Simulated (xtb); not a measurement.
**GFN1-xTB run of CH4FNSi2 (SMILES N#C[SiH2][SiH2]F)**

Aim: an optimisation with harmonic vibrations of CH4FNSi2. 

The results are computed with xtb 6.7.1.

17 further runs of the same task are left out: 17 set aside as unsound or not needed.

## 1. Starting point

The species is CH4FNSi2 (9 atoms), meant as a singlet with charge 0. As SMILES, `N#C[SiH2][SiH2]F`. The shape is that of a GFN2-xTB optimisation. This is one conformer, not always the lowest. The run starts from this shape.

Bond lengths: N1–C2 1.146 Å, C2–Si3 1.869 Å, Si3–Si4 2.310 Å, Si4–F5 1.611 Å, Si3–H6 1.469 Å, Si3–H7 1.468 Å, Si4–H8 1.458 Å, Si4–H9 1.459 Å. Some angles: N1–C2–Si3 178.6°, C2–Si3–Si4 109.8°, Si3–Si4–F5 107.9°, C2–Si3–H6 103.4°, C2–Si3–H7 103.8°, Si4–Si3–H6 116.6°, Si4–Si3–H7 113.2°, Si3–Si4–H8 116.2°, Si3–Si4–H9 113.9°, F5–Si4–H8 103.6°.

## 2. An optimisation with harmonic vibrations at GFN1-xTB

Input file .CHRG:

```
0
```

Input file .UHF:

```
0
```

Input file mol.xyz:

```xyz
9
start
N     -1.395000     2.244330     1.613460
C     -0.601010     1.492110     1.270730
Si     0.670410     0.259020     0.674640
Si    -0.203640    -0.991170    -1.059920
F     -0.567710     0.016120    -2.263630
H      1.834880     1.096600     0.359850
H      0.971040    -0.540620     1.869070
H     -1.464290    -1.672610    -0.790150
H      0.755320    -1.903780    -1.674060
```

The run is started by

```sh
$ xtb mol.xyz --ohess vtight --gfn 1 | tee out.txt
```

The program printed:

```text
* xtb version 6.7.1
[...]
          :  # basis functions                  40          :
[...]
          :  # electrons                        28          :
[...]
          :  Hamiltonian                  GFN1-xTB          :
[...]
          :  net charge                          0          :
          :  unpaired electrons                  0          :
[...]
   *** convergence criteria satisfied after 11 iterations ***
[...]
   *** GEOMETRY OPTIMIZATION CONVERGED AFTER 10 ITERATIONS ***
[...]
   *** convergence criteria satisfied after 3 iterations ***
[...]
         ::                     SUMMARY                     ::
         :::::::::::::::::::::::::::::::::::::::::::::::::::::
         :: total energy             -16.352969352837 Eh    ::
         :: gradient norm              0.000101621960 Eh/a0 ::
         :: HOMO-LUMO gap              3.819654472579 eV    ::
         ::.................................................::
         :: SCC energy               -16.510929556091 Eh    ::
         :: -> electrostatic           0.023659403239 Eh    ::
         :: repulsion energy           0.161118375992 Eh    ::
         :: dispersion energy         -0.003158172737 Eh    ::
         :: halogen bond corr.         0.000000000000 Eh    ::
         :: add. restraining           0.000000000000 Eh    ::
         :: total charge               0.000000000000 e     ::
         :::::::::::::::::::::::::::::::::::::::::::::::::::::
[...]
        14        2.0000           -0.4335964             -11.7988 (HOMO)
        15                         -0.2932267              -7.9791 (LUMO)
[...]
 projected vibrational frequencies (cm⁻¹)
eigval :       -0.00    -0.00    -0.00     0.00     0.00     0.00
eigval :       22.37    66.60   137.18   211.42   259.81   367.20
eigval :      425.49   472.21   601.99   623.09   635.67   693.05
eigval :      742.93   815.19   833.06   879.56  2141.73  2147.08
eigval :     2159.81  2167.74  2248.43
 reduced masses (amu)
   1: 16.15   2: 21.13   3: 22.94   4: 21.80   5: 20.37   6: 17.21   7: 17.00   8: 17.37
   9: 18.63  10: 10.23  11: 10.29  12:  9.78  13: 16.81  14: 15.95  15: 18.44  16:  3.02
[...]
         ::                  THERMODYNAMIC                  ::
         :::::::::::::::::::::::::::::::::::::::::::::::::::::
         :: total free energy         -16.343207129121 Eh   ::
         ::.................................................::
         :: total energy              -16.352969352837 Eh   ::
         :: zero point energy           0.042491510502 Eh   ::
         :: G(RRHO) w/o ZPVE           -0.032729286786 Eh   ::
         :: G(RRHO) contrib.            0.009762223715 Eh   ::
         :::::::::::::::::::::::::::::::::::::::::::::::::::::
[...]
          | TOTAL ENERGY              -16.352969352837 Eh   |
          | TOTAL ENTHALPY            -16.301587624951 Eh   |
          | TOTAL FREE ENERGY         -16.343207129121 Eh   |
          | GRADIENT NORM               0.000101617964 Eh/α |
[...]
```

Standard error:

```text
normal termination of xtb
```

Run time: 0.64 s. Hardware: 1 thread of Intel Xeon Platinum 8488C (Sapphire Rapids), shared host.

## 3. Summary of results

At GFN1-xTB:

| quantity | value |
| --- | --- |
| total energy at the end | -16.35297 Eh |
| dipole moment | 3.68 D |
| HOMO energy | -11.80 eV |
| LUMO energy | -7.98 eV |
| HOMO–LUMO gap | 3.82 eV |
| dispersion energy | -8.29 kJ/mol |
| lowest harmonic wavenumber | 22 cm⁻¹ |
| highest harmonic wavenumber | 2248 cm⁻¹ |
| zero-point energy | 111.6 kJ/mol |

In words: At the final geometry: Bond lengths: N1–C2 1.160 Å, C2–Si3 1.861 Å, Si3–Si4 2.338 Å, Si4–F5 1.592 Å, Si3–H6 1.465 Å, Si3–H7 1.464 Å, Si4–H8 1.459 Å, Si4–H9 1.459 Å. Some angles: N1–C2–Si3 177.7°, C2–Si3–Si4 111.2°, Si3–Si4–F5 109.2°, C2–Si3–H6 103.3°, C2–Si3–H7 103.0°, Si4–Si3–H6 115.9°, Si4–Si3–H7 117.2°, Si3–Si4–H8 115.8°, Si3–Si4–H9 115.9°, F5–Si4–H8 104.2°. All 21 modes are real, though the softest (22 cm⁻¹) is within numerical noise. Mulliken charges run from -0.24 on N1 to +0.36 on Si4.
